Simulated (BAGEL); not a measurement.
# CH3F3Si (SiMeF3) at B3LYP/cc-pVDZ (density fitting with qzvpp-jkfit)

What is the energy change on altering one bond length of CH3F3Si (SiMeF3) at B3LYP/cc-pVDZ (density fitting with qzvpp-jkfit)? 

The calculation is run with BAGEL 1.2.2.

4 further runs of the same task are left out: 2 that didn't finish, 2 set aside as unsound or not needed.

### 1 The system as given

CH3F3Si has 8 atoms, charge 0, and is taken as a singlet. SMILES: `C[Si](F)(F)F`. The shape is that of a GFN2-xTB optimisation.

Bond lengths: Si1–C2 1.870 Å, Si1–F6 1.587 Å, Si1–F7 1.587 Å, Si1–F8 1.587 Å, C2–H3 1.086 Å, C2–H4 1.087 Å, C2–H5 1.087 Å. Some angles: C2–Si1–F6 114.4°, C2–Si1–F7 114.2°, C2–Si1–F8 114.4°, F6–Si1–F7 104.3°, F6–Si1–F8 104.0°, F7–Si1–F8 104.3°, Si1–C2–H3 111.3°, Si1–C2–H4 111.3°, Si1–C2–H5 111.3°, H3–C2–H4 107.6°.

### 2 The energy at B3LYP/cc-pVDZ (density fitting with qzvpp-jkfit)

File job.json:

```json
{ "bagel" : [

{
  "title" : "molecule",
  "basis" : "cc-pvdz.json",
  "df_basis" : "qzvpp-jkfit",
  "angstrom" : true,
  "geometry" : [
    { "atom" : "Si", "xyz" : [   -0.001490,    0.002900,   -0.837970 ] },
    { "atom" : "C", "xyz" : [    0.001870,   -0.002810,    1.032360 ] },
    { "atom" : "H", "xyz" : [   -1.008150,    0.052670,    1.428860 ] },
    { "atom" : "H", "xyz" : [    0.557480,    0.842940,    1.428490 ] },
    { "atom" : "H", "xyz" : [    0.458820,   -0.908230,    1.423800 ] },
    { "atom" : "F", "xyz" : [    1.442290,   -0.020010,   -1.496840 ] },
    { "atom" : "F", "xyz" : [   -0.707120,    1.269360,   -1.483570 ] },
    { "atom" : "F", "xyz" : [   -0.743700,   -1.236820,   -1.495130 ] }
  ]
},
{
  "title" : "ks",
  "xc_func" : "b3lyp"
},
{
  "title" : "print",
  "file" : "orbitals.molden",
  "orbitals" : true
}

]}
```

The basis set cc-pVDZ is read from a file made from the Basis Set Exchange's data (not shown).

On the command line:

```sh
$ BAGEL_NUM_THREADS=1 BAGEL job.json > job.out
```

Output:

```text
* using 1 threads per process

  ===============================================================
  ===============================================================

  *** Geometry ***

  { "atom" : "Si", "xyz" : [     -0.002816,      0.005480,     -1.583534 ] },
  { "atom" : "C", "xyz" : [      0.003534,     -0.005310,      1.950878 ] },
  { "atom" : "H", "xyz" : [     -1.905127,      0.099532,      2.700154 ] },
  { "atom" : "H", "xyz" : [      1.053485,      1.592926,      2.699455 ] },
  { "atom" : "H", "xyz" : [      0.867044,     -1.716306,      2.690592 ] },
  { "atom" : "F", "xyz" : [      2.725533,     -0.037813,     -2.828618 ] },
  { "atom" : "F", "xyz" : [     -1.336263,      2.398743,     -2.803541 ] },
  { "atom" : "F", "xyz" : [     -1.405389,     -2.337251,     -2.825386 ] },

  Number of auxiliary basis functions:      488

  Since a DF basis is specified, we compute 2- and 3-index integrals:
    o Being stored without compression. Storage requirement is 0.031 GB

  Number of basis functions:       89
  Number of electrons      :       50

    * METHOD: MOLECULE                             0.24

  *** Kohn-Sham DFT ***

    * Removing 14852 points whose weight is below 1.00e-10
    * Grid points: 104396

  === Nuclear Repulsion ===
   261.9277949919

       - DIIS with orbital gradients will be used.

  === KS iteration (b3lyp / cc-pvdz.json) ===
      0       -590.50207680          0.10443646           0.40
      1       -467.63909962          0.18332034           0.40
      2       -549.09965962          0.12761123           0.34
      3       -625.94982474          0.06468177           0.35
      4       -625.42370135          0.05811424           0.36
      5       -628.13425404          0.03789433           0.34
      6       -628.92006552          0.01773717           0.34
      7       -629.10999824          0.00734730           0.40
      8       -629.13995400          0.00227832           0.37
      9       -629.14376875          0.00072965           0.35
     10       -629.14417927          0.00020378           0.34
     11       -629.14421295          0.00005940           0.34
     12       -629.14421579          0.00001744           0.35
     13       -629.14421602          0.00000303           0.35
     14       -629.14421603          0.00000087           0.35
     15       -629.14421603          0.00000029           0.35
     16       -629.14421603          0.00000011           0.37
     17       -629.14421603          0.00000003           0.36
     18       -629.14421603          0.00000001           0.36
    * SCF iteration converged.

    * Permanent dipole moment:
           (   -0.002092,     0.001152,    -1.170843) a.u.

    * METHOD: KS                                   7.35

    * METHOD: PRINT                                0.01

  ===============================================================
```

It took 8.1 s on 1 thread of Intel Xeon 6975P-C (Granite Rapids), shared host; peak memory 0.45 GiB.

### 3 The distorted shape at the same level

File dft.json:

```json
{ "bagel" : [

{
  "title" : "molecule",
  "basis" : "cc-pvdz.json",
  "df_basis" : "qzvpp-jkfit",
  "angstrom" : true,
  "geometry" : [
    { "atom" : "Si", "xyz" : [    0.592274,    0.994670,   -0.312245 ] },
    { "atom" : "C", "xyz" : [    0.595634,    0.988960,    1.558085 ] },
    { "atom" : "H", "xyz" : [   -0.414386,    1.044440,    1.954585 ] },
    { "atom" : "H", "xyz" : [    1.151244,    1.834710,    1.954215 ] },
    { "atom" : "H", "xyz" : [    1.052584,    0.083540,    1.949525 ] },
    { "atom" : "F", "xyz" : [    2.036054,    0.971760,   -0.971115 ] },
    { "atom" : "F", "xyz" : [   -0.113356,    2.261130,   -0.957845 ] },
    { "atom" : "F", "xyz" : [   -0.743700,   -1.236820,   -1.495130 ] }
  ]
},
{
  "title" : "ks",
  "xc_func" : "b3lyp"
},
{
  "title" : "print",
  "file" : "orbitals.molden",
  "orbitals" : true
}

]}
```

The basis set cc-pVDZ is read from a file made from the Basis Set Exchange's data (not shown).

On the command line:

```sh
$ BAGEL_NUM_THREADS=1 BAGEL dft.json > dft.out
```

Output:

```text
* using 1 threads per process

  ===============================================================
  ===============================================================

  *** Geometry ***

  { "atom" : "Si", "xyz" : [      1.119236,      1.879654,     -0.590058 ] },
  { "atom" : "C", "xyz" : [      1.125585,      1.868864,      2.944354 ] },
  { "atom" : "H", "xyz" : [     -0.783076,      1.973706,      3.693630 ] },
  { "atom" : "H", "xyz" : [      2.175536,      3.467099,      3.692931 ] },
  { "atom" : "H", "xyz" : [      1.989095,      0.157868,      3.684068 ] },
  { "atom" : "F", "xyz" : [      3.847584,      1.836360,     -1.835141 ] },
  { "atom" : "F", "xyz" : [     -0.214212,      4.272916,     -1.810065 ] },
  { "atom" : "F", "xyz" : [     -1.405389,     -2.337251,     -2.825386 ] },

  Number of auxiliary basis functions:      488

  Since a DF basis is specified, we compute 2- and 3-index integrals:
    o Being stored without compression. Storage requirement is 0.031 GB

  Number of basis functions:       89
  Number of electrons      :       50

    * METHOD: MOLECULE                             0.20

  *** Kohn-Sham DFT ***

    * Removing 13573 points whose weight is below 1.00e-10
    * Grid points: 105675

  === Nuclear Repulsion ===
   229.2297043892

       - DIIS with orbital gradients will be used.

  === KS iteration (b3lyp / cc-pvdz.json) ===
      0       -592.64797883          0.09338102           0.48
      1       -473.74773139          0.16781728           0.56
      2       -550.19822705          0.11610836           0.40
      3       -623.46681381          0.07760075           0.43
      4       -628.50246513          0.02396333           0.43
      5       -615.51524972          0.05081035           0.43
      6       -628.58277851          0.02234243           0.38
      7       -626.24428266          0.06135275           0.37
      8       -628.30910907          0.02347437           0.44
      9       -628.95151006          0.00359806           0.41
     10       -628.95580962          0.00268418           0.39
     11       -628.96221733          0.00050989           0.38
     12       -628.96238396          0.00028895           0.37
     13       -628.96245164          0.00003427           0.38
     14       -628.96245248          0.00001579           0.37
     15       -628.96245268          0.00000412           0.35
     16       -628.96245269          0.00000184           0.36
     17       -628.96245270          0.00000071           0.42
     18       -628.96245270          0.00000081           0.40
     19       -628.96245270          0.00000020           0.39
     20       -628.96245270          0.00000017           0.38
     21       -628.96245270          0.00000005           0.41
     22       -628.96245270          0.00000005           0.43
     23       -628.96245270          0.00000001           0.37
     24       -628.96245270          0.00000001           0.37
     25       -628.96245270          0.00000000           0.36
    * SCF iteration converged.

    * Permanent dipole moment:
           (   -0.824131,    -1.367372,    -2.034271) a.u.

    * METHOD: KS                                  11.14

    * METHOD: PRINT                                0.01

  ===============================================================
```

Run time: 12 s. Hardware: 1 thread of Intel Xeon 6975P-C (Granite Rapids), shared host; peak memory 0.45 GiB.

### 4 Results

Level: B3LYP/cc-pVDZ (density fitting with qzvpp-jkfit).

| quantity | value |
| --- | --- |
| first shape: total energy | -629.14422 Eh |
| first shape: dipole moment | 2.98 D |
| first shape: HOMO energy | -10.19 eV |
| first shape: LUMO energy | 0.92 eV |
| first shape: HOMO–LUMO gap | 11.12 eV |
| distorted shape: total energy | -628.96245 Eh |
| distorted shape: dipole moment | 6.57 D |
| distorted shape: HOMO energy | -7.17 eV |
| distorted shape: LUMO energy | -3.81 eV |
| distorted shape: HOMO–LUMO gap | 3.36 eV |
| energy change with the Si1–F8 bond stretched from 1.587 to 2.857 Å | 4.946 eV |

In words: One bond (distorted shape) is far stretched, which a spin-restricted single reference describes badly; a broken-symmetry solution may lie lower. With the Si1–F8 bond stretched from 1.587 to 2.857 Å the energy rises by 4.95 eV (477 kJ/mol). The first shape isn't relaxed at this level, so the change isn't measured from a minimum. A restricted reference can't describe the breaking bond well at this length.
